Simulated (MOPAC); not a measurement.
# C3H9NSi (SMILES C/C=N\[SiH2]C): levels of theory compared

We compute a comparison of 4 runs (PM3, PM6, PM6-D3H4, PM7) of C3H9NSi. 

The results are computed with MOPAC 23.2.5.

6 further runs of the same task are left out: 4 that didn't finish, 2 set aside as unsound or not needed.

### Step 1. The molecule

The species is C3H9NSi (14 atoms), meant as a singlet with charge 0. SMILES: `C/C=N\[SiH2]C`. The coordinates come from a GFN2-xTB relaxation. This is one conformer, not always the lowest.

Bond lengths: C1–C2 1.495 Å, C2–N3 1.252 Å, N3–Si4 1.730 Å, Si4–C5 1.890 Å, C1–H6 1.086 Å, C1–H7 1.089 Å, C1–H8 1.089 Å, C2–H9 1.093 Å, Si4–H10 1.470 Å, Si4–H11 1.470 Å, C5–H12 1.086 Å, C5–H13 1.086 Å, C5–H14 1.086 Å. Some angles: C1–C2–N3 126.7°, C2–N3–Si4 131.2°, N3–Si4–C5 104.6°, C1–C2–H9 116.1°, N3–C2–H9 117.2°, C2–C1–H6 112.0°, C2–C1–H7 109.2°, C2–C1–H8 109.1°, N3–Si4–H10 111.2°, N3–Si4–H11 111.4°.

### Step 2. Energy and forces at PM3 (run 1)

File job.mop:

```
DISP BONDS GRADIENTS 1SCF PM3 AUX(PRECISION=6) T=10M THREADS=1
C3H9NSi gradient

C     -1.912510 +1     1.091550 +1     0.973420 +1
C     -0.591910 +1     1.538200 +1     0.432990 +1
N      0.304970 +1     0.810070 +1    -0.048600 +1
Si     0.382200 +1    -0.903890 +1    -0.274220 +1
C      2.077620 +1    -1.207600 +1    -1.053480 +1
H     -2.502000 +1     1.923240 +1     1.347390 +1
H     -1.746440 +1     0.370240 +1     1.771900 +1
H     -2.463100 +1     0.576810 +1     0.187480 +1
H     -0.398560 +1     2.613040 +1     0.463860 +1
H     -0.694220 +1    -1.372750 +1    -1.159120 +1
H      0.257080 +1    -1.618930 +1     1.004450 +1
H      2.226940 +1    -2.265860 +1    -1.244300 +1
H      2.879800 +1    -0.871540 +1    -0.403510 +1
H      2.180140 +1    -0.682590 +1    -1.998270 +1
```

Started as:

```sh
$ mopac job.mop
```

job.out:

```text
MOPAC v23.2.5
PM3 CALCULATION RESULTS
[...]
           Empirical Formula: C3 H9 N Si  =    14 atoms
      MOLECULAR POINT GROUP   :   Cs
[...]
     SCF FIELD WAS ACHIEVED
[...]
                              SUM =        -12.53485 KCAL/MOL = FINAL HEAT OF FORMATION
          TOTAL ENERGY            =       -729.46126 EV
          ELECTRONIC ENERGY       =      -2761.39205 EV
          CORE-CORE REPULSION     =       2031.93080 EV
          COSMO AREA              =        140.47 SQUARE ANGSTROMS
          COSMO VOLUME            =        131.85 CUBIC ANGSTROMS
          GRADIENT NORM           =         74.72504          =       19.97111 PER ATOM
          IONIZATION POTENTIAL    =          8.926901 EV
          HOMO LUMO ENERGIES (EV) =         -8.927  0.752
          NO. OF FILLED LEVELS    =         15
          MOLECULAR WEIGHT        =         87.1963         POINT GROUP:  Cs
[...]
 DIPOLE           X         Y         Z       TOTAL
 POINT-CHG.    -0.350    -0.175     0.135     0.414
 HYBRID        -0.795    -0.262     0.326     0.899
 SUM           -1.145    -0.437     0.461     1.310
[...]
 * JOB ENDED NORMALLY *
[...]
```

Wall time 0.04 s (1 thread of Arm Neoverse N1, shared host).

### Step 3. Energy and forces at PM6 (run 2)

File calc.mop:

```
PM6 1SCF BONDS GRADIENTS DISP AUX(PRECISION=6) THREADS=1
C3H9NSi, PM6

C     -1.912510 1     1.091550 1     0.973420 1
C     -0.591910 1     1.538200 1     0.432990 1
N      0.304970 1     0.810070 1    -0.048600 1
Si     0.382200 1    -0.903890 1    -0.274220 1
C      2.077620 1    -1.207600 1    -1.053480 1
H     -2.502000 1     1.923240 1     1.347390 1
H     -1.746440 1     0.370240 1     1.771900 1
H     -2.463100 1     0.576810 1     0.187480 1
H     -0.398560 1     2.613040 1     0.463860 1
H     -0.694220 1    -1.372750 1    -1.159120 1
H      0.257080 1    -1.618930 1     1.004450 1
H      2.226940 1    -2.265860 1    -1.244300 1
H      2.879800 1    -0.871540 1    -0.403510 1
H      2.180140 1    -0.682590 1    -1.998270 1
```

Started as:

```sh
$ mopac calc.mop
```

calc.out:

```text
MOPAC v23.2.5
PM6 CALCULATION RESULTS
[...]
           Empirical Formula: C3 H9 N Si  =    14 atoms
      MOLECULAR POINT GROUP   :   Cs
[...]
     SCF FIELD WAS ACHIEVED
[...]
                              SUM =         -6.75689 KCAL/MOL = FINAL HEAT OF FORMATION
          TOTAL ENERGY            =       -742.66614 EV
          ELECTRONIC ENERGY       =      -2835.16453 EV
          CORE-CORE REPULSION     =       2092.49838 EV
          COSMO AREA              =        140.47 SQUARE ANGSTROMS
          COSMO VOLUME            =        131.85 CUBIC ANGSTROMS
          GRADIENT NORM           =         81.19428          =       21.70008 PER ATOM
          IONIZATION POTENTIAL    =          9.277720 EV
          HOMO LUMO ENERGIES (EV) =         -9.278  0.193
          NO. OF FILLED LEVELS    =         15
          MOLECULAR WEIGHT        =         87.1963         POINT GROUP:  Cs
[...]
 DIPOLE           X         Y         Z       TOTAL
 POINT-CHG.    -2.302     0.076     1.024     2.520
 HYBRID         0.468     0.290    -0.168     0.576
 SUM           -1.833     0.366     0.857     2.056
[...]
 * JOB ENDED NORMALLY *
[...]
```

It took 0.04 s on 1 thread of Arm Neoverse N1, shared host.

Run 3 isn't shown in full; the table further down has it.

### Step 4. Energy and gradient at PM7 (run 4)

File job.mop:

```
PM7 1SCF DISP GRADIENTS BONDS AUX(PRECISION=9) THREADS=1
C3H9NSi, PM7

C -1.912510 1 1.091550 1 0.973420 1
C -0.591910 1 1.538200 1 0.432990 1
N 0.304970 1 0.810070 1 -0.048600 1
Si 0.382200 1 -0.903890 1 -0.274220 1
C 2.077620 1 -1.207600 1 -1.053480 1
H -2.502000 1 1.923240 1 1.347390 1
H -1.746440 1 0.370240 1 1.771900 1
H -2.463100 1 0.576810 1 0.187480 1
H -0.398560 1 2.613040 1 0.463860 1
H -0.694220 1 -1.372750 1 -1.159120 1
H 0.257080 1 -1.618930 1 1.004450 1
H 2.226940 1 -2.265860 1 -1.244300 1
H 2.879800 1 -0.871540 1 -0.403510 1
H 2.180140 1 -0.682590 1 -1.998270 1
```

Started as:

```sh
$ mopac job.mop
```

job.out:

```text
MOPAC v23.2.5
PM7 CALCULATION RESULTS
[...]
           Empirical Formula: C3 H9 N Si  =    14 atoms
      MOLECULAR POINT GROUP   :   Cs
[...]
     SCF FIELD WAS ACHIEVED
[...]
                              SUM =        -15.78984 KCAL/MOL = FINAL HEAT OF FORMATION
          TOTAL ENERGY            =       -778.19406 EV
          ELECTRONIC ENERGY       =      -2915.63488 EV
          CORE-CORE REPULSION     =       2137.44083 EV
          COSMO AREA              =        140.47 SQUARE ANGSTROMS
          COSMO VOLUME            =        131.85 CUBIC ANGSTROMS
          GRADIENT NORM           =         71.91009          =       19.21878 PER ATOM
          IONIZATION POTENTIAL    =          9.363870 EV
          HOMO LUMO ENERGIES (EV) =         -9.364  0.825
          NO. OF FILLED LEVELS    =         15
          MOLECULAR WEIGHT        =         87.1963         POINT GROUP:  Cs
[...]
 DIPOLE           X         Y         Z       TOTAL
 POINT-CHG.    -1.880    -0.548     0.769     2.104
 HYBRID         0.173     0.345    -0.033     0.387
 SUM           -1.707    -0.203     0.736     1.870
[...]
 * JOB ENDED NORMALLY *
[...]
```

Wall time 0.04 s (1 thread of Arm Neoverse N1, shared host).

### Step 5. The series

```csv
run,level,heat of formation (kcal/mol),dipole moment (D),HOMO energy (eV),LUMO energy (eV),wall time
1,PM3,-12.53,1.31,-8.93,0.75,0.04 s
2,PM6,-6.76,2.06,-9.28,0.19,0.04 s
3,PM6-D3H4,4.13,2.06,-9.28,0.19,0.06 s
4,PM7,-15.79,1.87,-9.36,0.82,0.04 s
```

### Step 6. Results

```
                                        quantity           value
                             run 4: total energy    -28.59810 Eh
                            run 4: dipole moment          1.87 D
                              run 4: HOMO energy        -9.36 eV
                              run 4: LUMO energy         0.82 eV
                            run 4: HOMO–LUMO gap        10.19 eV
                        run 4: dispersion energy    -2.67 kJ/mol
run 4: heat of formation at this unrelaxed shape  -15.8 kcal/mol
                 run 4: largest force on an atom      1.638 eV/Å
```

**Reading.** The dipole moment (its size) runs from 1.31 D (PM3) to 2.06 D (PM6). The HOMO–LUMO gap runs from 9.47 eV (PM6) to 10.19 eV (PM7). All runs together took 0.18 s, the longest 0.06 s.
